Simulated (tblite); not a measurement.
**C3H3NSe (SMILES c1cn[se]c1) at GFN1-xTB**

What is the electrostatic solvation energy at fixed shape (ddCOSMO, ε = 4.81) of C3H3NSe at GFN1-xTB? 

The results are computed with tblite 0.8.0.

8 further runs of the same task are left out: 1 that didn't finish, 7 set aside as unsound or not needed.

### Step 1. The molecule

C3H3NSe: 8 atoms, total charge 0, spin state singlet. SMILES: `c1cn[se]c1`. Geometry: a GFN2-xTB relaxation, a rough one for these elements and not checked as a minimum.

Bond lengths: C1–C2 1.413 Å, C2–N3 1.302 Å, N3–Se4 1.776 Å, C1–C5 1.363 Å, Se4–C5 1.845 Å, C1–H6 1.076 Å, C2–H7 1.079 Å, C5–H8 1.074 Å. Some angles: C1–C2–N3 118.5°, C2–C1–C5 111.8°, C2–N3–Se4 110.8°, N3–Se4–C5 89.2°, C1–C5–Se4 109.8°, C1–C2–H7 123.6°, N3–C2–H7 117.9°, C2–C1–H6 123.5°, C5–C1–H6 124.7°, C1–C5–H8 127.7°.

### Step 2. Energy and forces at GFN1-xTB

Contents of xtb_job.py:

```python
import json
import numpy as np
from tblite.interface import Calculator
from tblite.interface import symbols_to_numbers

geometry = """
C     -0.249000     0.546580     0.439150
C      1.074670     0.075110     0.290130
N      1.296210    -0.902560    -0.541040
Se    -0.213580    -1.422250    -1.318750
C     -1.121370    -0.137860    -0.353910
H     -0.522940     1.349670     1.100810
H      1.917820     0.482350     0.826010
H     -2.181810     0.008960    -0.442410
"""
lines = [l.split() for l in geometry.strip().splitlines()]
symbols = [l[0] for l in lines]
numbers = np.array(symbols_to_numbers(symbols))
positions = np.array([l[1:4] for l in lines], float) / 0.5291772

calc = Calculator("GFN1-xTB", numbers, positions, charge=0, uhf=0)
result = calc.singlepoint()

print(f"Total energy: {result.get('energy') * 627.5095:.8f} kcal/mol")
eps = np.atleast_2d(result.get("orbital-energies")) * 27.211386
occ = np.atleast_2d(result.get("orbital-occupations"))
filled = occ.sum(axis=0) if eps.shape[0] == 1 else occ[0]
homo = np.nonzero(filled > 0.5)[0].max()
print("  MO   occupation   energy/eV")
for i in range(max(0, homo - 4), min(eps.shape[1], homo + 5)):
    print(f"{i + 1:4d} {filled[i]:10.4f} {eps[0, i]:12.4f}")
mu = result.get("dipole") * 2.541746
print(f"|mu|: {np.linalg.norm(mu):.4f} D, components " + " ".join(f"{c:.4f}" for c in mu))
q = result.get("charges")
g = result.get("gradient")
print("atom     charge      dE/dx        dE/dy        dE/dz   (Eh/bohr)")
for i, s in enumerate(symbols):
    print(f"{s:<2}{i + 1:<3} {q[i]:9.4f} {g[i, 0]:12.7f} {g[i, 1]:12.7f} {g[i, 2]:12.7f}")
print(f"gradient norm {np.linalg.norm(g):.6f} Eh/bohr")
out = {k: np.asarray(result.get(k)).tolist() for k in ("energy", "gradient", "charges", "dipole", "orbital-energies", "orbital-occupations")}
out.update(symbols=symbols, positions=(positions * 0.529177210903).tolist())
json.dump(out, open("results.json", "w"))
```

The run is started by

```
$ python xtb_job.py
```

Output:

```text
------------------------------------------------------------
  cycle        total energy    energy error   density error
------------------------------------------------------------
      1     -14.23041669344  -1.4395606E+01   6.9864419E-01
      2     -14.33783000939  -1.0741332E-01   3.8065371E-01
      3     -14.33899560356  -1.1655942E-03   3.2087958E-01
      4     -14.43322255550  -9.4226952E-02   8.4587474E-02
      5     -14.45083413131  -1.7611576E-02   1.9088863E-02
      6     -14.45126777661  -4.3364530E-04   9.0256140E-03
      7     -14.45134341999  -7.5643381E-05   8.9905665E-04
      8     -14.45134447320  -1.0532114E-06   3.2111485E-04
      9     -14.45134455880  -8.5601689E-08   9.0595988E-05
     10     -14.45134456733  -8.5274614E-09   7.1862546E-06
------------------------------------------------------------

 total:                                   0.003 sec
Total energy: -9068.35600377 kcal/mol
  MO   occupation   energy/eV
   9     2.0000     -13.6040
  10     2.0000     -12.9725
  11     2.0000     -11.7182
  12     2.0000     -11.5424
  13     2.0000     -11.4718
  14     0.0000      -7.7137
  15     0.0000      -6.4799
  16     0.0000      -5.4795
  17     0.0000      -4.6279
|mu|: 2.4290 D, components -2.3468 0.6227 0.0706
atom     charge      dE/dx        dE/dy        dE/dz   (Eh/bohr)
C 1     -0.0796    0.0050757    0.0059543    0.0063754
C 2      0.1266   -0.0061364    0.0053027    0.0037371
N 3     -0.3279   -0.0041972   -0.0102452   -0.0100830
Se4      0.2163    0.0117651    0.0065211    0.0081851
C 5     -0.0325   -0.0059357   -0.0012869   -0.0022749
H 6      0.0363    0.0006584   -0.0024881   -0.0021543
H 7      0.0258   -0.0022548   -0.0025587   -0.0028866
H 8      0.0350    0.0010250   -0.0011993   -0.0008989
gradient norm 0.027026 Eh/bohr
```

Wall time 0.12 s (1 thread of Intel Xeon Platinum 8375C at 2.90GHz (Ice Lake), shared host).

### Step 3. The energy at GFN1-xTB (ddCOSMO ε = 4.81)

Contents of run.py:

```python
"""GFN1-xTB single point with ASE"""
import json
import numpy as np
from ase.io.zmatrix import parse_zmatrix
from tblite.ase import TBLite
from ase.units import kcal, mol as mol_
from ase.units import Debye

system = parse_zmatrix("""
C
C 1 1.413009
N 2 1.302214 1 118.50204
Se 3 1.776056 2 110.76614 1 -0.02282
C 1 1.363243 2 111.75192 3 0.04776
H 1 1.076007 5 124.71774 4 179.90354
H 2 1.078848 3 117.871 4 -179.85012
H 5 1.074207 1 127.66385 6 0.00469
""")
start = system.get_positions()

system.calc = TBLite(method="GFN1-xTB", multiplicity=1, solvation=("ddX", 4.81, "cosmo"))
print(f"Potential energy: {system.get_potential_energy() / (kcal / mol_):.6f} kcal/mol")
print(f"Dipole: {np.linalg.norm(system.get_dipole_moment()) / Debye:.4f} D")
print("Charges:", np.round(system.get_charges(), 4))
json.dump(dict(energy=system.get_potential_energy(), forces=system.get_forces().tolist(), dipole=system.get_dipole_moment().tolist(), charges=system.get_charges().tolist(),
               symbols=system.get_chemical_symbols(), start=start.tolist(), final=system.positions.tolist()), open("results.json", "w"))
```

The run is started by

```
$ python run.py
```

Output:

```text
------------------------------------------------------------
  cycle        total energy    energy error   density error
------------------------------------------------------------
      1     -14.25678231692  -1.4421971E+01   6.9864413E-01
      2     -14.38304895852  -1.2626664E-01   3.6461707E-01
      3     -14.38691443254  -3.8654740E-03   2.8981202E-01
      4     -14.44624410820  -5.9329676E-02   5.8283747E-02
      5     -14.45310411551  -6.8600073E-03   1.1480799E-02
      6     -14.45323824312  -1.3412761E-04   4.5786030E-03
      7     -14.45325129955  -1.3056428E-05   4.1251257E-04
      8     -14.45325133268  -3.3133485E-08   9.6376688E-05
      9     -14.45325134244  -9.7605870E-09   1.7998431E-05
------------------------------------------------------------

 total:                                   0.099 sec
Potential energy: -9069.552146 kcal/mol
Dipole: 2.7083 D
Charges: [-0.0811  0.1258 -0.3567  0.2272 -0.0249  0.0403  0.0259  0.0434]
```

Wall time 0.58 s (1 thread of Intel Xeon Platinum 8375C at 2.90GHz (Ice Lake), shared host).

### Step 4. Results

At GFN1-xTB:

```
                                        quantity         value
                         gas phase: total energy  -14.45134 Eh
                        gas phase: dipole moment        2.43 D
                          gas phase: HOMO energy     -11.47 eV
                          gas phase: LUMO energy      -7.71 eV
                        gas phase: HOMO–LUMO gap       3.76 eV
             gas phase: largest force on an atom    0.810 eV/Å
                 ddCOSMO, ε = 4.81: total energy  -14.45325 Eh
                ddCOSMO, ε = 4.81: dipole moment        2.71 D
     ddCOSMO, ε = 4.81: largest force on an atom    0.863 eV/Å
energy change from gas to solvent at fixed shape     -0.052 eV
```

In words: The solvent model (ddCOSMO, ε = 4.81) lowers the energy by 0.05 eV (−5.0 kJ/mol) at the same shape. It holds the electrostatic part alone, without cavity or dispersion terms. The largest force (ddCOSMO, ε = 4.81) is 0.86 eV/Å: the shape isn't a stationary point for this species at this level. The largest force (gas phase) is 0.81 eV/Å: the shape isn't a stationary point for this species at this level. Mulliken charges (ddCOSMO, ε = 4.81) run from -0.36 on N3 to +0.23 on Se4.
